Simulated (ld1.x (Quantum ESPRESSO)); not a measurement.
# Pseudopotential generation for Tl: TM, PBE, part 2 of 2

Aim: build the potential from the settings below, then test how well it stands in for the atom: other configurations, scattering, ghost states and the plane-wave cutoff that it needs.

ld1.x (Quantum ESPRESSO) 7.5; PBE, scalar-relativistic. Step numbers count through all parts.

## (3) Configuration tests

Tl.test.in reads:

```
 &input
   title='Tl', zed=81., rel=1, dft='PBE', iswitch=2,
   config='[Xe] 4f14 5d10 6s1 6p2'
 /
 &test
   file_pseudo='Tl.UPF', nconf=8,
   configts(1)='5s2 5p6 5d10 6s1 6p2',
   configts(2)='5s2 5p6 5d10 6s2 6p1',
   configts(3)='5s2 5p6 5d10 6s2 6p0',
   configts(4)='5s2 5p6 5d10 6s1 6p0',
   configts(5)='5s2 5p6 5d10 6s2 6p1.3',
   configts(6)='5s2 5p6 5d9 6s0 6p0',
   configts(7)='5s2 5p6 5d9 6s2 6p2',
   configts(8)='5s2 5p6 5d10 6s1 6p1'
 /
```

The run is started by

```console
ld1.x < Tl.test.in > Tl.test.out
```

Tl.test.out, the pseudopotential blocks, each with the warnings that came before it:

```text
     ---------------------- Testing the pseudopotential ----------------------

     Tl
     scalar relativistic calculation

     atomic number is 81.00   valence charge is 21.00
     dft =PBE   lsd =0 sic =0 latt =0  beta=0.20 tr2=1.0E-14
     mesh =1281 r(mesh) = 100.03807 xmin = -7.00 dx = 0.01250

     n l     nl             e AE (Ry)        e PS (Ry)    De AE-PS (Ry)
     1 0     5S   1( 2.00)       -9.77188       -9.77384        0.00196
     2 1     5P   1( 6.00)       -5.73673       -5.73850        0.00178
     3 2     5D   1(10.00)       -1.27309       -1.27433        0.00123
     2 0     6S   1( 1.00)       -0.79315       -1.04669        0.25354  !
     3 1     6P   1( 2.00)       -0.23323       -0.24256        0.00933  !

     eps = 7.2E-15  iter = 24

     Etot =  -40491.356445 Ry,  -20245.678223 Ha, -550912.969925 eV
     Etotps =  -354.605826 Ry,    -177.302913 Ha,   -4824.658051 eV

     Ekin =     107.181770 Ry,      53.590885 Ha,    1458.282277 eV
     Encl =    -723.722338 Ry,    -361.861169 Ha,   -9846.744035 eV
     Ehrt =     289.937076 Ry,     144.968538 Ha,    3944.794879 eV
     Ecxc =     -36.954118 Ry,     -18.477059 Ha,    -502.786386 eV
     (Ecc =      -3.812023 Ry,      -1.906012 Ha,     -51.865221 eV)
     Epseu=       8.951783 Ry,       4.475892 Ha,     121.795214 eV

     ---------------------- End of pseudopotential test ----------------------

     ---------------------- Testing the pseudopotential ----------------------

     Tl
     [...]
     n l     nl             e AE (Ry)        e PS (Ry)    De AE-PS (Ry)
     1 0     5S   1( 2.00)       -9.62833       -9.55688       -0.07146  !
     2 1     5P   1( 6.00)       -5.59299       -5.53326       -0.05973  !
     3 2     5D   1(10.00)       -1.13818       -1.09344       -0.04474  !
     2 0     6S   1( 2.00)       -0.70160       -0.91037        0.20877  !
     3 1     6P   1( 1.00)       -0.17421       -0.17707        0.00286

     eps = 9.6E-15  iter = 22

     Etot =  -40491.900530 Ry,  -20245.950265 Ha, -550920.372580 eV
     Etotps =  -355.375285 Ry,    -177.687643 Ha,   -4835.127072 eV
     dEtot_ae =      -0.544085 Ry
     dEtot_ps =      -0.769459 Ry,   Delta E=       0.225374 Ry

     [...]
     ---------------------- End of pseudopotential test ----------------------

     Warning: n=2, l=0 expected 1 nodes, found 2
     ---------------------- Testing the pseudopotential ----------------------

     Tl
     [...]
     n l     nl             e AE (Ry)        e PS (Ry)    De AE-PS (Ry)
     1 0     5S   1( 2.00)      -10.16343      -10.10623       -0.05720  !
     2 1     5P   1( 6.00)       -6.12892       -6.08369       -0.04523  !
     3 2     5D   1(10.00)       -1.67244       -1.64230       -0.03014  !
     2 0     6S   1( 2.00)       -1.19866       -1.43927        0.24061  !
     3 1     6P   1( 0.00)       -0.60196       -0.62612        0.02416  !

     eps = 2.5E-15  iter = 21

     Etot =  -40491.520765 Ry,  -20245.760383 Ha, -550915.205617 eV
     Etotps =  -354.982748 Ry,    -177.491374 Ha,   -4829.786340 eV
     dEtot_ae =      -0.164320 Ry
     dEtot_ps =      -0.376922 Ry,   Delta E=       0.212602 Ry

     [...]
     ---------------------- End of pseudopotential test ----------------------

     ---------------------- Testing the pseudopotential ----------------------

     Tl
     [...]
     n l     nl             e AE (Ry)        e PS (Ry)    De AE-PS (Ry)
     1 0     5S   1( 2.00)      -10.94332      -10.98903        0.04570  !
     2 1     5P   1( 6.00)       -6.90921       -6.95346        0.04425  !
     3 2     5D   1(10.00)       -2.43702       -2.47969        0.04267  !
     2 0     6S   1( 1.00)       -1.86485       -2.20027        0.33542  !
     3 1     6P   1( 0.00)       -1.17805       -1.24570        0.06765  !

     eps = 9.8E-15  iter = 17

     Etot =  -40489.993497 Ry,  -20244.996748 Ha, -550894.426072 eV
     Etotps =  -353.167853 Ry,    -176.583927 Ha,   -4805.093431 eV
     dEtot_ae =       1.362948 Ry
     dEtot_ps =       1.437973 Ry,   Delta E=      -0.075025 Ry

     [...]
     ---------------------- End of pseudopotential test ----------------------

     ---------------------- Testing the pseudopotential ----------------------

     Tl
     [...]
     n l     nl             e AE (Ry)        e PS (Ry)    De AE-PS (Ry)
     1 0     5S   1( 2.00)       -9.50103       -9.42632       -0.07471  !
     2 1     5P   1( 6.00)       -5.46554       -5.40247       -0.06307  !
     3 2     5D   1(10.00)       -1.01069       -0.96266       -0.04803  !
     2 0     6S   1( 2.00)       -0.57967       -0.78244        0.20277  !
     3 1     6P   1( 1.30)       -0.07037       -0.06892       -0.00145

     eps = 4.4E-15  iter = 21

     Etot =  -40491.936806 Ry,  -20245.968403 Ha, -550920.866143 eV
     Etotps =  -355.411751 Ry,    -177.705876 Ha,   -4835.623218 eV
     dEtot_ae =      -0.580361 Ry
     dEtot_ps =      -0.805925 Ry,   Delta E=       0.225563 Ry

     [...]
     ---------------------- End of pseudopotential test ----------------------

     ---------------------- Testing the pseudopotential ----------------------

     Tl
     [...]
     n l     nl             e AE (Ry)        e PS (Ry)    De AE-PS (Ry)
     1 0     5S   1( 2.00)      -13.00758      -13.18379        0.17621  !
     2 1     5P   1( 6.00)       -8.94726       -9.10438        0.15713  !
     3 2     5D   1( 9.00)       -4.36961       -4.50564        0.13603  !
     2 0     6S   1( 0.00)       -3.44713       -3.98182        0.53469  !
     3 1     6P   1( 0.00)       -2.56479       -2.71150        0.14672  !

     eps = 1.4E-15  iter = 14

     Etot =  -40483.971824 Ry,  -20241.985912 Ha, -550812.497042 eV
     Etotps =  -346.625700 Ry,    -173.312850 Ha,   -4716.082896 eV
     dEtot_ae =       7.384621 Ry
     dEtot_ps =       7.980127 Ry,   Delta E=      -0.595506 Ry

     [...]
     ---------------------- End of pseudopotential test ----------------------

     ---------------------- Testing the pseudopotential ----------------------

     Tl
     [...]
     n l     nl             e AE (Ry)        e PS (Ry)    De AE-PS (Ry)
     1 0     5S   1( 2.00)      -10.02976       -9.93471       -0.09504  !
     2 1     5P   1( 6.00)       -5.97511       -5.89844       -0.07666  !
     3 2     5D   1( 9.00)       -1.45471       -1.39973       -0.05499  !
     2 0     6S   1( 2.00)       -0.85872       -1.10337        0.24465  !
     3 1     6P   1( 2.00)       -0.25632       -0.25518       -0.00114

     eps = 6.3E-15  iter = 19

     Etot =  -40490.818955 Ry,  -20245.409477 Ha, -550905.656997 eV
     Etotps =  -354.343990 Ry,    -177.171995 Ha,   -4821.095589 eV
     dEtot_ae =       0.537490 Ry
     dEtot_ps =       0.261836 Ry,   Delta E=       0.275654 Ry

     [...]
     ---------------------- End of pseudopotential test ----------------------

     ---------------------- Testing the pseudopotential ----------------------

     Tl
     [...]
     n l     nl             e AE (Ry)        e PS (Ry)    De AE-PS (Ry)
     1 0     5S   1( 2.00)      -10.30592      -10.32980        0.02388  !
     2 1     5P   1( 6.00)       -6.27133       -6.29466        0.02333  !
     3 2     5D   1(10.00)       -1.80546       -1.82761        0.02214  !
     2 0     6S   1( 1.00)       -1.29043       -1.58054        0.29010  !
     3 1     6P   1( 1.00)       -0.66987       -0.70662        0.03675  !

     eps = 4.3E-15  iter = 19

     Etot =  -40490.912387 Ry,  -20245.456194 Ha, -550906.928209 eV
     Etotps =  -354.138955 Ry,    -177.069478 Ha,   -4818.305945 eV
     dEtot_ae =       0.444058 Ry
     dEtot_ps =       0.466871 Ry,   Delta E=      -0.022813 Ry

     [...]
     ---------------------- End of pseudopotential test ----------------------
```

Excitation and ionisation energies from 5s2 5p6 5d10 6s1 6p2, with the error of the potential. A star marks tests that logged a warning. The frozen-core shift comes from a second all-electron run, not shown, with the core orbitals held at their reference shape; it is that run's ΔE less the relaxed one.

| valence configuration | charge | ΔE all-electron (eV) | error AE − PS (meV) | frozen-core shift (meV) |
| --- | --- | --- | --- | --- |
| 5s2 5p6 5d10 6s2 6p1 | 0 | -7.403 | +3066 | -1.5 |
| 5s2 5p6 5d10 6s2 6p0 * | +1 | -2.236 | +2893 | +0.9 |
| 5s2 5p6 5d10 6s1 6p0 | +2 | 18.544 | -1021 | +7.5 |
| 5s2 5p6 5d10 6s2 6p1.3 | -0.3 | -7.896 | +3069 | -1.7 |
| 5s2 5p6 5d9 6s0 6p0 | +4 | 100.473 | -8102 | +29 |
| 5s2 5p6 5d9 6s2 6p2 | 0 | 7.313 | +3750 | -4.9 |
| 5s2 5p6 5d10 6s1 6p1 | +1 | 6.042 | -310 | +2.3 |

## (4) Scattering by logarithmic derivatives

Taken from the files of the generation run. The phase is arctan(r·u′/u) with u = r·R, unwrapped, with energies in Ry. A pole is an energy at which the radial function vanishes at the test radius. The pseudo phase is shifted by a multiple of π to meet the all-electron one at the reference energy. Levels narrower than the energy grid can be missing from the poles. The last column is the largest difference on the grid between −1 and +1 Ry.

| channel | radius (bohr) | reference (Ry) | poles AE | poles PS | window around the reference with phases within 0.05 rad (Ry) | largest difference near zero (rad) |
| --- | --- | --- | --- | --- | --- | --- |
| s | 1.49 | -9.77 | -8.87 | -8.89 | below -3.7 | 1.198 |
| p | 1.49 | -5.74 | -3.94 | -3.97 | below 2.7 | 0.021 |
| d | 1.49 | -1.27 | 2.58 | 2.56 | the whole range | 0.001 |

Phases (rad) along the scan:

| E (Ry) | s AE | s PS | p AE | p PS |
| --- | --- | --- | --- | --- |
| -12.00 | 1.164 | 1.153 | 1.304 | 1.302 |
| -11.52 | 1.065 | 1.050 | 1.290 | 1.288 |
| -11.04 | 0.837 | 0.812 | 1.274 | 1.272 |
| -10.56 | 0.074 | 0.035 | 1.254 | 1.252 |
| -10.08 | -1.037 | -1.042 | 1.230 | 1.228 |
| -9.60 | -1.395 | -1.396 | 1.199 | 1.196 |
| -9.12 | -1.529 | -1.532 | 1.156 | 1.152 |
| -8.64 | -1.599 | -1.603 | 1.095 | 1.091 |
| -8.16 | -1.643 | -1.650 | 1.000 | 0.994 |
| -7.68 | -1.675 | -1.683 | 0.833 | 0.825 |
| -7.20 | -1.700 | -1.711 | 0.495 | 0.483 |
| -6.72 | -1.721 | -1.734 | -0.178 | -0.190 |
| -6.24 | -1.740 | -1.756 | -0.858 | -0.861 |
| -5.76 | -1.757 | -1.776 | -1.202 | -1.203 |
| -5.28 | -1.773 | -1.797 | -1.372 | -1.373 |
| -4.80 | -1.790 | -1.819 | -1.470 | -1.471 |
| -4.32 | -1.806 | -1.843 | -1.534 | -1.536 |
| -3.84 | -1.824 | -1.870 | -1.579 | -1.582 |
| -3.36 | -1.843 | -1.900 | -1.615 | -1.618 |
| -2.88 | -1.863 | -1.937 | -1.643 | -1.647 |
| -2.40 | -1.886 | -1.982 | -1.668 | -1.673 |
| -1.92 | -1.911 | -2.039 | -1.689 | -1.696 |
| -1.44 | -1.940 | -2.115 | -1.710 | -1.717 |
| -0.96 | -1.975 | -2.221 | -1.729 | -1.738 |
| -0.48 | -2.015 | -2.376 | -1.748 | -1.759 |
| 0.00 | -2.065 | -2.614 | -1.766 | -1.780 |
| 0.48 | -2.126 | -2.967 | -1.786 | -1.803 |
| 0.96 | -2.205 | -3.402 | -1.807 | -1.827 |
| 1.44 | -2.307 | -3.790 | -1.829 | -1.855 |
| 1.92 | -2.443 | -4.060 | -1.853 | -1.886 |
| 2.40 | -2.626 | -4.236 | -1.881 | -1.923 |
| 2.88 | -2.866 | -4.354 | -1.913 | -1.967 |
| 3.36 | -3.155 | -4.438 | -1.949 | -2.022 |
| 3.84 | -3.454 | -4.500 | -1.994 | -2.093 |
| 4.32 | -3.717 | -4.547 | -2.048 | -2.187 |
| 4.80 | -3.924 | -4.586 | -2.116 | -2.316 |

## (5) Cutoff and ghost test in a Bessel basis

This step uses the generator's waves and projectors in a separate script. Basis: spherical Bessel functions vanishing at 20 bohr, q² up to the cutoff; potential fixed at the reference.

All-electron valence levels (Ry): 5p -5.7367, 6p -0.2332, 5d -1.2731, 5s -9.7719, 6s -0.7932. The lowest levels of each channel (Ry) by cutoff; the last column sums, over occupied levels, occupation times the distance from the level at 400 Ry. A positive value at high cutoff is not a bound level.

| cutoff (Ry) | p #1 | p #2 | d #1 | s #1 | s #2 | f #1 | Σ f·Δε (mRy) |
| --- | --- | --- | --- | --- | --- | --- | --- |
| 8 | -3.6026 | -0.1028 | -0.1662 | -9.1036 | -0.6813 | 0.0979 | 25868.8 |
| 15 | -5.2440 | -0.1921 | -0.6422 | -9.4442 | -0.9441 | 0.0979 | 10137.2 |
| 25 | -5.5800 | -0.2326 | -1.1080 | -9.5246 | -1.0160 | 0.0979 | 3150.7 |
| 35 | -5.5923 | -0.2352 | -1.2505 | -9.6901 | -1.0197 | 0.0979 | 1311.6 |
| 50 | -5.6699 | -0.2378 | -1.2714 | -9.7560 | -1.0387 | 0.0979 | 480.2 |
| 70 | -5.7271 | -0.2416 | -1.2724 | -9.7603 | -1.0447 | 0.0979 | 105.3 |
| 100 | -5.7324 | -0.2422 | -1.2737 | -9.7718 | -1.0454 | 0.0979 | 35.8 |
| 120 | -5.7351 | -0.2423 | -1.2737 | -9.7724 | -1.0462 | 0.0979 | 17.4 |
| 140 | -5.7368 | -0.2425 | -1.2737 | -9.7726 | -1.0465 | 0.0979 | 5.9 |
| 180 | -5.7374 | -0.2425 | -1.2737 | -9.7729 | -1.0465 | 0.0979 | 1.2 |
| 200 | -5.7375 | -0.2425 | -1.2737 | -9.7729 | -1.0466 | 0.0979 | 0.9 |
| 260 | -5.7376 | -0.2425 | -1.2737 | -9.7729 | -1.0466 | 0.0979 | 0.1 |
| 400 | -5.7376 | -0.2425 | -1.2737 | -9.7729 | -1.0466 | 0.0979 | 0.0 |

The sum stays within 10 mRy from 140 Ry and within 1 mRy from 200 Ry. The sum leaves out empty levels, which can need more. Ghost test: no level below the all-electron spectrum of its channel (p, d, s, f tested).

## (6) Summary of results

The summary covers parts 1 to 2.

```
                                                quantity                               value
               cutoffs for 10 and 1 mRy, occupied levels                   140 Ry and 200 Ry
                                            bound ghosts                          none found
                       largest miss of a reference level                       3450 meV (6s)
                            largest test error (AE − PS)  -8102 meV, for 5s2 5p6 5d9 6s0 6p0
largest phase difference near zero energy, channels read                           1.198 rad
```

What this shows: Already in the reference configuration the 6s level is off by 3450 meV; it has no partial wave or projector of its own. The worst unpolarised test, 5s2 5p6 5d9 6s0 6p0, is off by 8102 meV on 100.5 eV; by total energies transferability rates as poor. That test lies far up in energy; among those under 40 eV, nearer to bonding, the largest error is 3750 meV. Freezing the core alone would shift it much less, so the error comes from the pseudisation. By its cutoff, 140 Ry for the looser tolerance, it is very hard. The slowest occupied level is 5p: taken alone it needs 140 Ry to come within 1 mRy, against 110 Ry for 6s. The Bessel-basis test finds no level below the valence levels. Near zero energy the largest phase difference among the channels read is 1.20 rad, in the s channel. Note that the frozen 4f shell (-116 eV) lies hardly deeper, if at all, than the valence 5s shell (-133 eV). These are tests on the free atom; a crystal test is still owed.

The calculation behind this took 3.5 s (wall time) on one thread (processor not recorded).
